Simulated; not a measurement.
# CH4GeS2: vertical spin-state energies in Python

Which spin state of CH4GeS2 lies lowest at this geometry? A script is to give vertical spin-state energies; the system is CH4GeS2.

All numbers are computed with an electronic-structure code, driven from Python. Level of theory: r2SCAN0/def2-TZVP.

**1. The structure**

Bond lengths: C1–S2 1.820 Å, S2–Ge3 2.209 Å, Ge3–S4 2.172 Å, C1–H5 1.165 Å, C1–H6 1.098 Å, C1–H7 1.088 Å, S4–H8 1.440 Å. Angles: C1–S2–Ge3 91.9°, S2–C1–H5 106.9°, S2–C1–H6 110.6°, S2–C1–H7 112.8°, H5–C1–H6 103.5°, H5–C1–H7 108.0°, H6–C1–H7 114.3°, S2–Ge3–S4 111.9°, Ge3–S4–H8 90.0°.

The script holds or builds the structure itself.

**2. Script**

Input file ch4ges2_spin.py:

```python
"""Gap between spin states of CH4GeS2 at one geometry."""

import dft
from ase import Atoms

atoms = Atoms(["C", "S", "Ge", "S", "H", "H", "H", "H"], positions=[
    [0.3754, 1.1928, -0.3332],
    [-0.4574, 0.7712, 1.2296],
    [0.4855, -1.2259, 1.2784],
    [-0.2192, -2.4939, -0.3375],
    [0.0126, 2.2585, -0.6339],
    [0.0083, 0.5577, -1.15],
    [1.459, 1.22, -0.2404],
    [-1.5721, -2.3375, 0.1311],
])
ch4ges2 = dft.Crystal.molecule_from_ase(atoms)

model = ch4ges2.calculation()
model = model.basis(gaussian="def2-TZVP")
model = model.functional("r2scan0")
found = {}
for unpaired in [0, 2]:
    r = model.spin("collinear", total=unpaired).run().report
    s = unpaired / 2
    found[unpaired] = r["free_energy_ev"]
    print(f"2S+1 = {unpaired + 1}: E = {found[unpaired]:.5f} eV, <S^2> = {abs(r['mean_field']['state']['spin_squared']):.3f} (pure state {s * (s + 1):.2f})")
lowest = min(found, key=found.get)
for unpaired, e in found.items():
    print(f"multiplicity {unpaired + 1}: {96.485332 * (e - found[lowest]):.1f} kJ/mol above the lowest")
```

**3. Launch**

Launch:

```
python ch4ges2_spin.py
```

Output:

```text
2S+1 = 1: E = -79289.30710 eV, <S^2> = 0.000 (pure state 0.00)
2S+1 = 3: E = -79288.26886 eV, <S^2> = 2.012 (pure state 2.00)
multiplicity 1: 0.0 kJ/mol above the lowest
multiplicity 3: 100.2 kJ/mol above the lowest
```

Wall time 1.7 min (1 thread of Arm Neoverse V1, shared host); peak memory 1.1 GiB.

**4. The engine's runs**

From the records of these 2 runs:

```csv
run,2S+1,energy from run 1 (eV),<S²>,SCF cycles,CPU time (s)
1,1,0.0000,0.00,25,69
2,3,1.0382,2.01,23,34
```

**5. Summary of results**

```
        quantity             value
   runs compared                 2
          lowest  run 1 (2S+1 = 1)
next above it by          1.038 eV
```

In order: multiplicity 1 (+0.00 eV) and multiplicity 3 (+1.04 eV), all at the one geometry. The geometry is a force-field or estimated start, not a minimum of this method, and the basis set is short of its limit. All parts are taken at fixed geometry, without zero-point energy.
